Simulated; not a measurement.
# Pt2WS2: the cost of one run

Computed with an electronic-structure code (DFT PBE+D3(BJ), scalar-relativistic, plane waves, PAW, unless a step's input says otherwise).

4 further runs of the same task are left out: 4 set aside as unsound or not needed.

### Step 1. The system as given

Symmetry: R3m, No. 160, trigonal system. The conventional cell has a = 3.157 Å, b = 3.157 Å, c = 18.118 Å, α = 90.00°, β = 90.00°, γ = 120.00°. W (site symmetry 3m) is surrounded by 6 S at 2.41 Å. Around S (site symmetry 3m) lie 3 W at 2.41 Å.

As a file:

```cif
data_structure
_symmetry_space_group_name_H-M 'P 1'
_symmetry_Int_Tables_number 1
_cell_length_a 6.3084
_cell_length_b 6.3084
_cell_length_c 6.3084
_cell_angle_alpha 28.983
_cell_angle_beta 28.983
_cell_angle_gamma 28.983
_cell_volume 52.13
loop_
_atom_site_label
_atom_site_type_symbol
_atom_site_fract_x
_atom_site_fract_y
_atom_site_fract_z
_atom_site_occupancy
W1 W 0.99934 0.99934 0.99934 1
S1 S 0.75278 0.75278 0.75278 1
S2 S 0.57918 0.57918 0.57918 1
```

This cell was relaxed beforehand with the same method: volume 17.38 Å³/atom, gap on the mesh 0.91 eV.

### Step 2. Building the stack

12 atoms of Pt (111) lie on 18 atoms of WS2 (001), with vacuum above and below. The planes that meet are S and Pt. The film is shifted by (0.5, 0.5) of the plane's vectors.

The stack as built. Its planes from the bottom up:

| plane | atoms per cell | height over the lowest (Å) |
| --- | --- | --- |
| 1 | S3 | 0.00 |
| 2 | W3 | 1.57 |
| 3 | S3 | 3.15 |
| 4 | S3 | 6.04 |
| 5 | W3 | 7.61 |
| 6 | S3 | 9.18 |
| 7 | Pt4 | 11.64 |
| 8 | Pt4 | 13.96 |
| 9 | Pt4 | 16.27 |

### Step 3. The interface relaxed

File input.yaml:

```yaml
crystal:
  lattice:
    - [5.468436245, 0.0, 0.0]
    - [-2.7342181225, 4.7358047072, 0.0]
    - [0.0, 0.0, 31.2693717945]
  atoms:
    - { symbol: S, position: [0.3333333333, 0.3333333333, 0.2398513168] }
    - { symbol: S, position: [0.6666666667, 0.0, 0.2398513168] }
    - { symbol: S, position: [0.0, 0.6666666667, 0.2398513168] }
    - { symbol: W, position: [0.6666666667, 0.6666666667, 0.2901638003] }
    - { symbol: W, position: [0.0, 0.3333333333, 0.2901638003] }
    - { symbol: W, position: [0.3333333333, 0.0, 0.2901638003] }
    - { symbol: S, position: [0.3333333333, 0.3333333333, 0.3404374957] }
    - { symbol: S, position: [0.6666666667, 0.0, 0.3404374957] }
    - { symbol: S, position: [0.0, 0.6666666667, 0.3404374957] }
    - { symbol: S, position: [0.0, 0.0, 0.432989384] }
    - { symbol: S, position: [0.3333333333, 0.6666666667, 0.432989384] }
    - { symbol: S, position: [0.6666666667, 0.3333333333, 0.432989384] }
    - { symbol: W, position: [0.3333333333, 0.3333333333, 0.4833018675] }
    - { symbol: W, position: [0.6666666667, 0.0, 0.4833018675] }
    - { symbol: W, position: [0.0, 0.6666666667, 0.4833018675] }
    - { symbol: S, position: [0.0, 0.0, 0.5335755629] }
    - { symbol: S, position: [0.3333333333, 0.6666666667, 0.5335755629] }
    - { symbol: S, position: [0.6666666667, 0.3333333333, 0.5335755629] }
    - { symbol: Pt, position: [0.1666666667, 0.8333333333, 0.6122467948] }
    - { symbol: Pt, position: [0.6666666667, 0.8333333333, 0.6122467948] }
    - { symbol: Pt, position: [0.1666666667, 0.3333333333, 0.6122467948] }
    - { symbol: Pt, position: [0.6666666667, 0.3333333333, 0.6122467948] }
    - { symbol: Pt, position: [0.0015855746, 0.9984144254, 0.686197739] }
    - { symbol: Pt, position: [0.5015855746, 0.9984144254, 0.686197739] }
    - { symbol: Pt, position: [0.0015855746, 0.4984144254, 0.686197739] }
    - { symbol: Pt, position: [0.5015855746, 0.4984144254, 0.686197739] }
    - { symbol: Pt, position: [0.8365044825, 0.1634955175, 0.7601486832] }
    - { symbol: Pt, position: [0.3365044825, 0.1634955175, 0.7601486832] }
    - { symbol: Pt, position: [0.8365044825, 0.6634955175, 0.7601486832] }
    - { symbol: Pt, position: [0.3365044825, 0.6634955175, 0.7601486832] }
basis:
  ecutwfc: 420
kpoints:
  mp_grid: { grid: [9, 9, 1] }
hamiltonian:
  xc: pbe
  dispersion: d3bj
scf:
  occupations: { method: gaussian, width: 0.1 }
output:
  forces: true
  eigenvalues: true
  populations: true
  write_density: true
  write_potential: true
  elf: true
  volumetric_format: npy
relax:
  adjacent_minimum: "off"
  f_tol: 0.03
  max_steps: 70
efield:
  axis: 3
  dipole_correction: true
  ramp_width: 0.04
```

The run is started by

```bash
$ dft run input.yaml --threads 8 --pin off --max-ram 20480MiB --backend cpu --events-out ev --progress --plain --runs-dir out
```

**Question.** How long does this run take on 8 threads of AMD EPYC 9R45 (Zen 5), shared host, and how much memory does it need?

About 6.8 min, with a peak of 9.5 GiB.
